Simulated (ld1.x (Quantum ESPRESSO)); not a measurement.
# A TM potential for Rh, from input to tests

Aim: build the potential from the settings below, then test how well it stands in for the atom: other configurations, scattering, ghost states and the plane-wave cutoff that it needs.

The numbers are computed with ld1.x (Quantum ESPRESSO) 7.5 (LDA (PW92), scalar-relativistic, spin-unpolarised reference atom).

### Step 1. The design

The settings as typed:

| Quantity | Value |
| --- | --- |
| element | rhodium (Rh, Z = 45) |
| type | norm-conserving Troullier–Martins (Kleinman–Bylander form) |
| frozen core | [Kr] |
| valence charge | 9 |
| reference configuration | 4d8 5s1 5p0 |
| partial waves | 5s (bound): rc 2.85 bohr; 4d (bound): rc 2.10 bohr; 5p (bound, empty): rc 2.50 bohr |
| local potential | the p channel |
| core correction | not asked for |

An earlier all-electron run gives the scale for the radii.

All-electron outer shells of the reference configuration (LDA (PW92), scalar-relativistic, ld1.x):

| shell | level (eV) | outermost node (bohr) | outermost maximum (bohr) |
| --- | --- | --- | --- |
| 4s | -82.55 | 0.47 | 0.88 |
| 4p | -50.53 | 0.47 | 0.94 |
| 4d | -6.15 | 0.46 | 1.15 |
| 5s | -4.59 | 1.19 | 2.63 |
| 5p | -0.97 | 1.35 | 3.78 |

### Step 2. Generating the potential

Contents of Rh.in:

```
 &input
   title='Rh', zed=45., rel=1, dft='PW', iswitch=3,
   config='[Kr] 4d8 5s1 5p0',
   nld=3, rlderiv=3.10, eminld=-2.0, emaxld=5.0, deld=0.02
 /
 &inputp
   pseudotype=2, tm=.true., lloc=1,
   nlcc=.false.,
   file_pseudopw='Rh.UPF', file_wfcaegen='ae.wfc', file_wfcncgen='nc.wfc', file_beta='beta', file_chi='chi'
 /
3
5S  1  0   1.00   0.00  2.85  2.85  0.0
4D  3  2   8.00   0.00  2.10  2.10  0.0
5P  2  1   0.00   0.00  2.50  2.50  0.0
 &test
   configts(1)='4d8 5s1 5p0'
 /
```

Launch:

```
$ ld1.x < Rh.in > Rh.out
```

What the program wrote to Rh.out (without the banner and most projector matrices):

```text
     Program LD1 v.7.5
     --------------------------- All-electron run ----------------------------

     Rh
     scalar relativistic calculation

     atomic number is 45.00
     dft =PW   lsd =0 sic =0 latt =0  beta=0.20 tr2=1.0E-14
     Exchange-correlation= PW
                           (   1   4   0   0   0   0   0)
     mesh =1233 r(mesh) =  98.82371 a.u. xmin = -7.00 dx = 0.01250
     1 Ry =  13.60569312 eV, c = 137.03599908

     n l     nl                  e(Ry)          e(Ha)          e(eV)
     1 0     1S 1( 2.00)     -1691.1345      -845.5672    -23009.0565
     2 0     2S 1( 2.00)      -245.2353      -122.6177     -3336.5969
     2 1     2P 1( 6.00)      -219.9331      -109.9665     -2992.3419
     3 0     3S 1( 2.00)       -43.7842       -21.8921      -595.7149
     3 1     3P 1( 6.00)       -35.4662       -17.7331      -482.5421
     4 0     4S 1( 2.00)        -6.0675        -3.0338       -82.5531
     4 1     4P 1( 6.00)        -3.7140        -1.8570       -50.5322
     3 2     3D 1(10.00)       -22.1223       -11.0611      -300.9891
     4 2     4D 1( 8.00)        -0.4517        -0.2259        -6.1460
     5 0     5S 1( 1.00)        -0.3370        -0.1685        -4.5855
     5 1     5P 1( 0.00)        -0.0711        -0.0356        -0.9675

     final scf error:  8.7E-15 reached in  27 iterations

     Etot =   -9559.002682 Ry,   -4779.501341 Ha, -130056.857051 eV

     Ekin =    9897.133564 Ry,    4948.566782 Ha,  134657.362063 eV
     Encl =  -23082.383796 Ry,  -11541.191898 Ha, -314051.830479 eV
     Eh   =    3893.903589 Ry,    1946.951795 Ha,   52979.257288 eV
     Exc  =    -267.656039 Ry,    -133.828019 Ha,   -3641.645923 eV

     normalization and overlap integrals

     s(1S/1S) =  1.000000  <r> =   0.0327  <r2> =    0.0014  r(max) =   0.0211
     s(2S/2S) =  1.000000  <r> =   0.1421  <r2> =    0.0238  r(max) =   0.1201
     s(2P/2P) =  1.000000  <r> =   0.1238  <r2> =    0.0187  r(max) =   0.0959
     s(3S/3S) =  1.000000  <r> =   0.3914  <r2> =    0.1753  r(max) =   0.3520
     s(3P/3P) =  1.000000  <r> =   0.3910  <r2> =    0.1777  r(max) =   0.3433
     s(4S/4S) =  1.000000  <r> =   0.9792  <r2> =    1.0880  r(max) =   0.8766
     s(4P/4P) =  1.000000  <r> =   1.0811  <r2> =    1.3427  r(max) =   0.9449
     s(3D/3D) =  1.000000  <r> =   0.3707  <r2> =    0.1643  r(max) =   0.2918
     s(4D/4D) =  1.000000  <r> =   1.5959  <r2> =    3.1907  r(max) =   1.1541
     s(5S/5S) =  1.000000  <r> =   3.2529  <r2> =   12.2553  r(max) =   2.6336
     s(5P/5P) =  1.000000  <r> =   5.0040  <r2> =   30.1142  r(max) =   3.7842

     ------------------------ End of All-electron run ------------------------

     --------------------- Generating NC pseudopotential ---------------------

      Generating local pot.: lloc=1, matching radius rcloc =   2.5000

      Wfc   5S  rcut= 2.839  Using Troullier-Martins method

      Wfc   4D  rcut= 2.103  Using Troullier-Martins method

     ------------------- End of pseudopotential generation -------------------

     [... the all-electron block is printed once more ...]


     Computing logarithmic derivative in   3.11774
     Computing logarithmic derivative in   3.11774
     Computing the partial wave expansion
     R is outside the sphere for l=    0 j= 0.00
       no projector for channel:   1
     R is outside the sphere for l=    2 j= 0.00

     ---------------------- Testing the pseudopotential ----------------------

     Rh
     scalar relativistic calculation

     atomic number is 45.00   valence charge is  9.00
     dft =PW   lsd =0 sic =0 latt =0  beta=0.20 tr2=1.0E-14
     mesh =1233 r(mesh) =  98.82371 xmin = -7.00 dx = 0.01250

     n l     nl             e AE (Ry)        e PS (Ry)    De AE-PS (Ry)
     3 2     4D   1( 8.00)       -0.45172       -0.45173        0.00000
     1 0     5S   1( 1.00)       -0.33703       -0.33703        0.00000
     2 1     5P   1( 0.00)       -0.07111       -0.07111        0.00000

     eps = 2.8E-16  iter =  6

     Etot =   -9559.002682 Ry,   -4779.501341 Ha, -130056.857051 eV
     Etotps =   -43.711979 Ry,     -21.855990 Ha,    -594.731778 eV

     Ekin =      41.511726 Ry,      20.755863 Ha,     564.795806 eV
     Encl =     -80.499683 Ry,     -40.249842 Ha,   -1095.253988 eV
     Ehrt =      42.135572 Ry,      21.067786 Ha,     573.283659 eV
     Ecxc =      -7.689968 Ry,      -3.844984 Ha,    -104.627345 eV
     Epseu=     -39.169626 Ry,     -19.584813 Ha,    -532.929910 eV

     ---------------------- End of pseudopotential test ----------------------
```

Run time: 3.8 s. Hardware: 1 thread, shared host. (Generation and the later configuration tests together.)

All-electron and pseudo partial waves u(r) = r·R(r), from the program's wave files:

```csv
r (bohr),4d AE,4d PS
0.143,-0.2985,0.0082
0.285,-0.3827,0.0602
0.428,-0.0926,0.1796
0.570,0.2634,0.3548
0.713,0.5461,0.5500
0.855,0.7227,0.7162
0.998,0.8111,0.8232
1.140,0.8363,0.8625
1.283,0.8217,0.8483
1.425,0.7844,0.8025
1.568,0.7347,0.7434
1.710,0.6805,0.6832
1.853,0.6250,0.6254
1.995,0.5714,0.5714
2.138,0.5203,0.5203
2.280,0.4730,0.4730
2.423,0.4290,0.4290
2.565,0.3890,0.3890
2.708,0.3523,0.3523
2.850,0.3192,0.3192
2.992,0.2890,0.2890
3.135,0.2615,0.2615
3.278,0.2367,0.2367
3.420,0.2143,0.2143
3.563,0.1939,0.1939
3.705,0.1756,0.1756
```

### Step 3. Transferability test

Contents of Rh.test.in:

```
 &input
   title='Rh', zed=45., rel=1, dft='PW', iswitch=2,
   config='[Kr] 4d8 5s1 5p0'
 /
 &test
   file_pseudo='Rh.UPF', nconf=10,
   configts(1)='4d8 5s1 5p0',
   configts(2)='4d8 5s0 5p0',
   configts(3)='4d7 5s0 5p0',
   configts(4)='4d6 5s0 5p0',
   configts(5)='4d8.5 5s0.5 5p0',
   configts(6)='4d7 5s1 5p0',
   configts(7)='4d9 5s0 5p0',
   configts(8)='4d8 5s0 5p1',
   configts(9)='4d8 5s1 5p0', lsdts(9)=1,
   configts(10)='4d8 5s0 5p0', lsdts(10)=1
 /
```

Launch:

```
$ ld1.x < Rh.test.in > Rh.test.out
```

Rh.test.out, the pseudopotential blocks, each with the warnings that came before it:

```text
     ---------------------- Testing the pseudopotential ----------------------

     Rh
     scalar relativistic calculation

     atomic number is 45.00   valence charge is  9.00
     dft =PW   lsd =0 sic =0 latt =0  beta=0.20 tr2=1.0E-14
     mesh =1233 r(mesh) =  98.82371 xmin = -7.00 dx = 0.01250

     n l     nl             e AE (Ry)        e PS (Ry)    De AE-PS (Ry)
     3 2     4D   1( 8.00)       -0.45172       -0.45173        0.00000
     1 0     5S   1( 1.00)       -0.33703       -0.33703        0.00000
     2 1     5P   1( 0.00)       -0.07111       -0.07111        0.00000

     eps = 6.6E-17  iter =  6

     Etot =   -9559.002682 Ry,   -4779.501341 Ha, -130056.857051 eV
     Etotps =   -43.711980 Ry,     -21.855990 Ha,    -594.731779 eV

     Ekin =      41.511726 Ry,      20.755863 Ha,     564.795805 eV
     Encl =     -80.499683 Ry,     -40.249842 Ha,   -1095.253988 eV
     Ehrt =      42.135572 Ry,      21.067786 Ha,     573.283659 eV
     Ecxc =      -7.689968 Ry,      -3.844984 Ha,    -104.627345 eV
     Epseu=     -39.169626 Ry,     -19.584813 Ha,    -532.929910 eV

     ---------------------- End of pseudopotential test ----------------------

     Warning: n=1, l=0 expected 0 nodes, found 1
     ---------------------- Testing the pseudopotential ----------------------

     Rh
     [...]
     n l     nl             e AE (Ry)        e PS (Ry)    De AE-PS (Ry)
     3 2     4D   1( 8.00)       -1.01787       -1.01703       -0.00084
     1 0     5S   1( 0.00)       -0.81653       -0.86206        0.04553  !
     2 1     5P   1( 0.00)       -0.46537       -0.46603        0.00066

     eps = 2.2E-16  iter =  7

     Etot =   -9558.430602 Ry,   -4779.215301 Ha, -130049.073507 eV
     Etotps =   -43.139709 Ry,     -21.569855 Ha,    -586.945646 eV
     dEtot_ae =       0.572080 Ry
     dEtot_ps =       0.572270 Ry,   Delta E=      -0.000190 Ry

     [...]
     ---------------------- End of pseudopotential test ----------------------

     ---------------------- Testing the pseudopotential ----------------------

     Rh
     [...]
     n l     nl             e AE (Ry)        e PS (Ry)    De AE-PS (Ry)
     3 2     4D   1( 7.00)       -1.91017       -1.93314        0.02297  !
     1 0     5S   1( 0.00)       -1.46994       -1.46994        0.00000
     2 1     5P   1( 0.00)       -1.02336       -1.02715        0.00379

     eps = 4.4E-16  iter =  7

     Etot =   -9556.977687 Ry,   -4778.488843 Ha, -130029.305588 eV
     Etotps =   -41.676567 Ry,     -20.838283 Ha,    -567.038581 eV
     dEtot_ae =       2.024995 Ry
     dEtot_ps =       2.035413 Ry,   Delta E=      -0.010417 Ry

     [...]
     ---------------------- End of pseudopotential test ----------------------

     ---------------------- Testing the pseudopotential ----------------------

     Rh
     [...]
     n l     nl             e AE (Ry)        e PS (Ry)    De AE-PS (Ry)
     3 2     4D   1( 6.00)       -2.92028       -2.97149        0.05122  !
     1 0     5S   1( 0.00)       -2.20343       -2.20343        0.00000
     2 1     5P   1( 0.00)       -1.67138       -1.69226        0.02088  !

     eps = 4.0E-16  iter =  7

     Etot =   -9554.571454 Ry,   -4777.285727 Ha, -129996.567125 eV
     Etotps =   -39.232848 Ry,     -19.616424 Ha,    -533.790085 eV
     dEtot_ae =       4.431228 Ry
     dEtot_ps =       4.479132 Ry,   Delta E=      -0.047904 Ry

     [...]
     ---------------------- End of pseudopotential test ----------------------

     Warning: convergence not achieved
     Warning: n=3, l=2 expected 0 nodes, found 1
     ---------------------- Testing the pseudopotential ----------------------

     Rh
     [...]
     n l     nl             e AE (Ry)        e PS (Ry)    De AE-PS (Ry)
     3 2     4D   1( 8.50)       -0.36308       -0.46127        0.09819  !
     1 0     5S   1( 0.50)       -0.30193       -0.43360        0.13166  !
     2 1     5P   1( 0.00)       -0.05315       -0.05236       -0.00079

     eps = 1.1E-01  iter =201

     Etot =   -9559.046426 Ry,   -4779.523213 Ha, -130057.452225 eV
     Etotps =   -41.857341 Ry,     -20.928670 Ha,    -569.498135 eV
     dEtot_ae =      -0.043745 Ry
     dEtot_ps =       1.854639 Ry,   Delta E=      -1.898383 Ry

     [...]
     ---------------------- End of pseudopotential test ----------------------

     BEWARE! Errors in PS-KS equations
     ---------------------- Testing the pseudopotential ----------------------

     Rh
     [...]
     n l     nl             e AE (Ry)        e PS (Ry)    De AE-PS (Ry)
     3 2     4D   1( 7.00)       -1.24301       -1.93314        0.69013  !
     1 0     5S   1( 1.00)       -0.91730       -1.14205        0.22475  !
     2 1     5P   1( 0.00)       -0.53966       -0.41611       -0.12355  !

     eps = 8.3E-15  iter = 37

     Etot =   -9558.169028 Ry,   -4779.084514 Ha, -130045.514610 eV
     Etotps =   -42.818617 Ry,     -21.409308 Ha,    -582.576958 eV
     dEtot_ae =       0.833654 Ry
     dEtot_ps =       0.893363 Ry,   Delta E=      -0.059709 Ry

     [...]
     ---------------------- End of pseudopotential test ----------------------

     ---------------------- Testing the pseudopotential ----------------------

     Rh
     [...]
     n l     nl             e AE (Ry)        e PS (Ry)    De AE-PS (Ry)
     3 2     4D   1( 9.00)       -0.28241       -0.27390       -0.00850  !
     1 0     5S   1( 0.00)       -0.26804       -0.26804        0.00000
     2 1     5P   1( 0.00)       -0.03476       -0.03763        0.00287

     eps = 1.5E-16  iter = 10

     Etot =   -9559.065073 Ry,   -4779.532536 Ha, -130057.705919 eV
     Etotps =   -43.767815 Ry,     -21.883908 Ha,    -595.491465 eV
     dEtot_ae =      -0.062391 Ry
     dEtot_ps =      -0.055836 Ry,   Delta E=      -0.006555 Ry

     [...]
     ---------------------- End of pseudopotential test ----------------------

     ---------------------- Testing the pseudopotential ----------------------

     Rh
     [...]
     n l     nl             e AE (Ry)        e PS (Ry)    De AE-PS (Ry)
     3 2     4D   1( 8.00)       -0.57401       -0.57444        0.00044
     1 0     5S   1( 0.00)       -0.42294       -0.42222       -0.00072
     2 1     5P   1( 1.00)       -0.13778       -0.13772       -0.00006

     eps = 3.9E-15  iter = 10

     Etot =   -9558.728203 Ry,   -4779.364101 Ha, -130053.122572 eV
     Etotps =   -43.437491 Ry,     -21.718745 Ha,    -590.997168 eV
     dEtot_ae =       0.274479 Ry
     dEtot_ps =       0.274489 Ry,   Delta E=      -0.000010 Ry

     [...]
     ---------------------- End of pseudopotential test ----------------------

     ---------------------- Testing the pseudopotential ----------------------

     Rh
     [...]
     n l     nl             e AE (Ry)        e PS (Ry)    De AE-PS (Ry)
     3 2     4D   1( 5.00)       -0.49026       -0.52174        0.03148  !
     1 0     5S   1( 1.00)       -0.36599       -0.36910        0.00311
     2 1     5P   1( 0.00)       -0.08705       -0.08783        0.00078
     3 2     4D   2( 3.00)       -0.39062       -0.35772       -0.03289  !
     1 0     5S   2( 0.00)       -0.28965       -0.28687       -0.00278
     2 1     5P   2( 0.00)       -0.04361       -0.04442        0.00082

     eps = 3.8E-15  iter = 30

     Etot =   -9559.071211 Ry,   -4779.535606 Ha, -130057.789441 eV
     Etotps =   -43.813552 Ry,     -21.906776 Ha,    -596.113750 eV
     dEtot_ae =      -0.068529 Ry
     dEtot_ps =      -0.101573 Ry,   Delta E=       0.033043 Ry

     [...]
     ---------------------- End of pseudopotential test ----------------------

     ---------------------- Testing the pseudopotential ----------------------

     Rh
     [...]
     n l     nl             e AE (Ry)        e PS (Ry)    De AE-PS (Ry)
     3 2     4D   1( 5.00)       -1.05690       -1.08308        0.02618  !
     1 0     5S   1( 0.00)       -0.83454       -0.93511        0.10056  !
     2 1     5P   1( 0.00)       -0.47574       -0.47694        0.00120
     3 2     4D   2( 3.00)       -0.96975       -0.93255       -0.03721  !
     1 0     5S   2( 0.00)       -0.79441       -0.79137       -0.00304
     2 1     5P   2( 0.00)       -0.45256       -0.45321        0.00065

     eps = 6.0E-16  iter = 14

     Etot =   -9558.474109 Ry,   -4779.237054 Ha, -130049.665445 eV
     Etotps =   -43.214658 Ry,     -21.607329 Ha,    -587.965377 eV
     dEtot_ae =       0.528573 Ry
     dEtot_ps =       0.497321 Ry,   Delta E=       0.031252 Ry

     [...]
     ---------------------- End of pseudopotential test ----------------------
```

2 tests gave no usable energy difference (4d8.5 5s0.5 5p0; 4d7 5s1 5p0).

Excitation and ionisation energies from 4d8 5s1 5p0, with the error of the potential. Spin-polarised rows fill open shells by Hund's rule and count from the unpolarised reference. A star marks tests that logged a warning. The frozen-core shift comes from a second all-electron run, not shown, with the core orbitals held at their reference shape; it is that run's ΔE less the relaxed one.

```tsv
valence configuration	charge	ΔE all-electron (eV)	error AE − PS (meV)	frozen-core shift (meV)
4d8 5s0 5p0 *	+1	7.784	-2.6	+3.3
4d7 5s0 5p0	+2	27.551	-142	+55
4d6 5s0 5p0	+3	60.290	-652	+351
4d9 5s0 5p0	0	-0.849	-89	+25
4d8 5s0 5p1	0	3.734	-0.1	+1.1
4d8 5s1 5p0 (spin-polarised)	0	-0.932	+450	+1.4
4d8 5s0 5p0 (spin-polarised)	+1	7.192	+425	+4.7
```

### Step 4. Does it scatter like the atom?

Taken from the files of the generation run. The phase is arctan(r·u′/u) with u = r·R, unwrapped, with energies in Ry. A pole is an energy at which the radial function vanishes at the test radius. The pseudo phase is shifted by a multiple of π to meet the all-electron one at the reference energy. Levels narrower than the energy grid can be missing from the poles. The last column is the largest difference on the grid between −1 and +1 Ry.

```tsv
channel	radius (bohr)	reference (Ry)	poles AE	poles PS	window around the reference with phases within 0.05 rad (Ry)	largest difference near zero (rad)
s	3.12	-0.34	0.83	-0.49, 1.08	-0.4 to 1.3	3.069
p	3.12	-0.07	1.75	1.55	below 1.9	0.019
d	3.12	-0.45	-0.32, 3.54	-0.32, 4.84	below 0.5	0.143
```

Phases (rad) along the scan:

```csv
E (Ry),s AE,s PS,d AE,d PS
-2.00,1.288,4.422,1.345,1.347
-1.52,1.215,4.341,1.308,1.312
-1.04,1.044,4.149,1.229,1.236
-0.56,0.331,3.252,0.310,0.334
-0.08,-1.117,-1.091,-1.755,-1.741
0.40,-1.457,-1.421,-1.925,-1.884
0.88,-1.581,-1.540,-2.195,-2.052
1.36,-1.659,-1.608,-3.104,-2.445
1.84,-1.733,-1.660,-4.181,-3.484
2.32,-1.831,-1.710,-4.488,-4.208
2.80,-2.024,-1.772,-4.612,-4.452
3.28,-2.672,-1.865,-4.683,-4.563
3.76,-3.978,-2.051,-4.735,-4.627
4.24,-4.389,-2.618,-4.782,-4.671
4.72,-4.529,-3.839,-4.835,-4.705
```

### Step 5. Cutoff and ghost test in a Bessel basis

This step uses the generator's waves and projectors in a separate script. Basis: spherical Bessel functions vanishing at 20 bohr, q² up to the cutoff; potential fixed at the reference.

All-electron valence levels (Ry): 5s -0.3370, 4d -0.4517, 5p -0.0711. The lowest levels of each channel (Ry) by cutoff; the last column sums, over occupied levels, occupation times the distance from the level at 400 Ry. A positive value at high cutoff is not a bound level.

```csv
cutoff (Ry),s #1,s #2,d #1,p #1,f #1,Σ f·Δε (mRy)
8,-0.4083,-0.3344,0.0589,-0.0700,0.1114,4087.7
12,-0.4694,-0.3357,0.0568,-0.0704,0.1114,4069.2
15,-0.4720,-0.3365,0.0495,-0.0708,0.1114,4010.0
21,-0.4955,-0.3369,-0.2060,-0.0710,0.1114,1966.3
25,-0.4983,-0.3369,-0.3063,-0.0710,0.1114,1163.4
35,-0.4994,-0.3370,-0.4357,-0.0711,0.1114,128.3
40,-0.5000,-0.3370,-0.4484,-0.0711,0.1114,27.0
45,-0.5000,-0.3370,-0.4508,-0.0711,0.1114,7.6
50,-0.5001,-0.3370,-0.4516,-0.0711,0.1114,1.3
55,-0.5002,-0.3370,-0.4516,-0.0711,0.1114,1.0
70,-0.5003,-0.3370,-0.4517,-0.0711,0.1114,0.6
400,-0.5003,-0.3370,-0.4517,-0.0711,0.1114,0.0
```

The sum stays within 10 mRy from 45 Ry and within 1 mRy from 55 Ry. The sum leaves out empty levels, which can need more. Ghost test: ghost state, bound below the all-electron valence or empty levels of the same l: s at -6.8 eV.

### Step 6. Summary of results

```
                                                quantity                                         value
               cutoffs for 10 and 1 mRy, occupied levels                               45 Ry and 55 Ry
                                            bound ghosts                                 s at -6.81 eV
         largest test error (AE − PS), unpolarised tests  -652 meV, for 4d6 5s0 5p0 (2 tests unsolved)
largest phase difference near zero energy, channels read                                     3.069 rad
```

It has a bound ghost (s), a state that the atom doesn't have, and that rules the file out. By total energies transferability is poor: the largest error is 652 meV on 60.3 eV, for 4d6 5s0 5p0. Of the tests 2 gave no usable energy difference, which is a warning in itself. It counts as of middling hardness, with 45 Ry needed at the looser tolerance. The slowest occupied level is 4d: taken alone it needs 45 Ry to come within 1 mRy, against 15 Ry for 5s. Near zero energy the largest phase difference among the channels read is 3.07 rad, in the s channel. A step near π is an extra or missing state, not a misfit of shape. The pseudo curves have a pole with no partner nearby in the atom's: s at -0.49 Ry.
